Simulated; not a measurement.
# TiPt: the cost of one run

Method: DFT PBE, scalar-relativistic, plane waves, PAW.

## (1) Starting point

Symmetry: Pm-3m, No. 221, cubic system. Conventional cell: a = 3.179 Å, b = 3.179 Å, c = 3.179 Å, α = 90.00°, β = 90.00°, γ = 90.00°. Ti (site symmetry m-3m) is surrounded by 8 Pt at 2.75 Å. Around Pt (site symmetry m-3m) lie 8 Ti at 2.75 Å.

Structure file:

```
CELL_PARAMETERS angstrom
3.17929 0.00000 0.00000
0.00000 3.17929 0.00000
0.00000 0.00000 3.17929
ATOMIC_POSITIONS crystal
Ti 0.50000 0.50000 0.50000
Pt 0.00000 0.00000 0.00000
```

It is the result of an earlier relaxation at this level (volume 16.07 Å³/atom; gap on the mesh: none (metal)).

## (2) The bulk in the cell of the plane

Input file input.yaml:

```yaml
crystal:
  lattice:
    - [4.4961970777, 0.0, 0.0]
    - [-2.2480985389, 3.8938208897, 0.0]
    - [2.2480985389, 1.2979402966, 1.8355647706]
  atoms:
    - { symbol: Ti, position: [0.0, 0.5, 0.5] }
    - { symbol: Pt, position: [0.0, 0.0, 0.0] }
basis:
  ecutwfc: 420
kpoints:
  mp_grid: { grid: [9, 9, 19] }
hamiltonian:
  xc: pbe
scf:
  occupations: { method: gaussian, width: 0.1 }
output:
  forces: true
  stress: true
  eigenvalues: true
```

**Question.** How long does this run take on 1 thread of an Arm CPU, shared host, and how much memory does it need?

About 14 s, with a peak of 0.49 GiB.
